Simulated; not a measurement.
Ti2BN:

```
CELL_PARAMETERS angstrom
3.00945 0.00000 0.00000
-1.50473 2.60626 0.00000
0.00000 0.00000 5.82634
ATOMIC_POSITIONS crystal
Ti 0.00000 0.00000 0.25656
Ti 0.00000 0.00000 0.74344
B 0.00000 0.00000 0.50000
N 0.00000 0.00000 0.00000
```

The cell was built by a generator and needn't be a form met in nature.

- Program: an electronic-structure code
- Task: single point
- Functional: PBE
- Potentials or basis: all-electron LAPW, scalar-relativistic
- Cutoff: 676 eV (chosen from the basis error)
- Basis error allowed: 0.001 eV/atom
- k mesh: 10 × 10 × 5
- Occupations: fermi-dirac, width 0.05 eV
- Spin: no spin polarisation

On this cell: pressure 114.3 GPa; largest force 5.433 eV/Å; band gap on the k mesh none (metal or under the smearing width).

The same run follows on a disturbed copy (atoms moved at random, drawn with an rms of 0.05 Å):

```
Ti B N
1.0
     3.00945    0.00000    0.00000
    -1.50473    2.60626    0.00000
     0.00000    0.00000    5.82634
Ti B N
2 1 1
Direct
  0.99928 0.00183 0.26107
  0.98996 0.00354 0.74022
  0.00466 0.00546 0.50610
  0.98875 0.00373 0.99654
```

Problem. What does the disturbed cell give?

Solution. The energy (extrapolated to zero smearing) moves by +91.9 meV/atom; pressure 114.0 GPa; largest force 9.724 eV/Å; band gap on the k mesh none (metal or under the smearing width).

Forces in eV/Å, atoms in the order of the input:
```
Ti   0.415 -0.190 -8.205
Ti  -0.930 -0.007  9.680
B    0.860  0.196 -3.177
N   -0.344  0.001  1.702
```

Stress tensor (GPa, compression positive):
```
 14.26   0.01  -2.22
  0.01  14.16   0.20
 -2.22   0.20 313.44
```

Caveats: the pressure on the cell as given is tens of GPa (some runs); forces of over 1 eV/Å show positions far from the minimum, so gaps and moduli don't describe the material at rest (some runs); the cell as given lies far from equilibrium (some runs).

Of two timed runs behind this (PBE single point; inputs of 4 atoms), the shorter took 33 s of wall time and the longer 7.5 min, on 2 threads of Arm Neoverse V2. Launch command: `dft run input.yaml --threads 2 --pin off --max-ram 6144MiB --backend cpu --events-out ev --progress --plain --runs-dir out`. The hosts were shared with other jobs. The program was a development build.
